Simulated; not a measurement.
# CH4BFKS: the cost of one run

Computed with an electronic-structure code. Level: RKS B3LYP-D4/def2-SVP.

## Step 1: Starting geometry

SMILES `BC(F)S`, 8 atoms, charge 0, spin multiplicity 1.

Atoms are counted from 1 here; the program's logs count them from 0.

Bond lengths: B1–C2 1.555 Å, B1–S4 2.060 Å, B1–H5 1.215 Å, B1–H6 1.215 Å, C2–F3 1.351 Å, C2–S4 1.955 Å, C2–H7 1.108 Å, S4–H8 1.364 Å. Angles: C2–B1–S4 63.7°, C2–B1–H5 119.5°, C2–B1–H6 116.7°, S4–B1–H5 111.0°, S4–B1–H6 105.7°, H5–B1–H6 121.9°, B1–C2–F3 122.2°, B1–C2–S4 70.8°, B1–C2–H7 124.7°, F3–C2–S4 110.9°, F3–C2–H7 110.3°, S4–C2–H7 107.0°, B1–S4–C2 45.5°, B1–S4–H8 100.1°, C2–S4–H8 95.3°.

Coordinates:

```xyz
8

B    -0.4171    0.8241   -0.2039
C     0.8232   -0.0779    0.0503
F     1.7109    0.1796    1.0359
S    -0.7698   -0.9622    0.7599
H    -0.9335    0.8346   -1.3032
H    -0.6399    1.6905    0.6183
H     1.2683   -0.7640   -0.6978
H    -0.9499   -1.7818   -0.3155
```

This geometry comes from a loose relaxation at PBE in a small basis, which is not shown.

## Step 4: Plan of the scan

The probe is moved over the plane through the molecule's long axis and the normal of its main plane (x and y are the axes of that plane, centred on the molecule).

- x of the probe's K atom: 11 values from −5.05 to 5.05 Å
- z of the probe's K atom: 11 values from −5.05 to 5.05 Å

Nothing else is relaxed (molecule and probe rigid). Energies count from molecule and probe far apart, each relaxed in its own basis (no counterpoise correction). Points are written as (first, second).

The probe K+ moves over a plane: the plane through the molecule's long axis and the normal of its main plane. The molecule is turned into the frame of its main axes, as the inputs below show.

(The set-up runs are not shown.)

## Step 5: Grid point (−2.02 Å, 5.05 Å)

input.yaml

```yaml
crystal:
  periodic: [false, false, false]
  atoms:
    - { symbol: B, position_ang: [0.633006, -1.128543, 0.157569] }
    - { symbol: C, position_ang: [-0.361565, -0.111375, -0.450911] }
    - { symbol: F, position_ang: [-1.451361, 0.299815, 0.231406] }
    - { symbol: S, position_ang: [1.179919, 0.940104, 0.061936] }
    - { symbol: H, position_ang: [1.348194, -1.759743, -0.576851] }
    - { symbol: H, position_ang: [0.521694, -1.390737, 1.3268] }
    - { symbol: H, position_ang: [-0.514062, 0.023992, -1.530207] }
    - { symbol: H, position_ang: [1.747986, 0.962205, -1.166881] }
    - { symbol: K, position_ang: [-2.02, 0.0, 5.05] }
total_charge: 1
basis:
  gaussian: { orbitals: def2-SVP }
hamiltonian:
  xc: { name: B3LYP }
  dispersion: d4
output:
  forces: true
```

On the command line:

```
$ dft run input.yaml --threads 1 --pin off --max-ram 2560MiB --backend cpu --events-out ev --progress --plain --runs-dir out
```

**Question.** How long does this run take on 1 thread of Arm Neoverse V1, shared host, and how much memory does it need?

About 5.4 s, with a peak of 0.21 GiB.
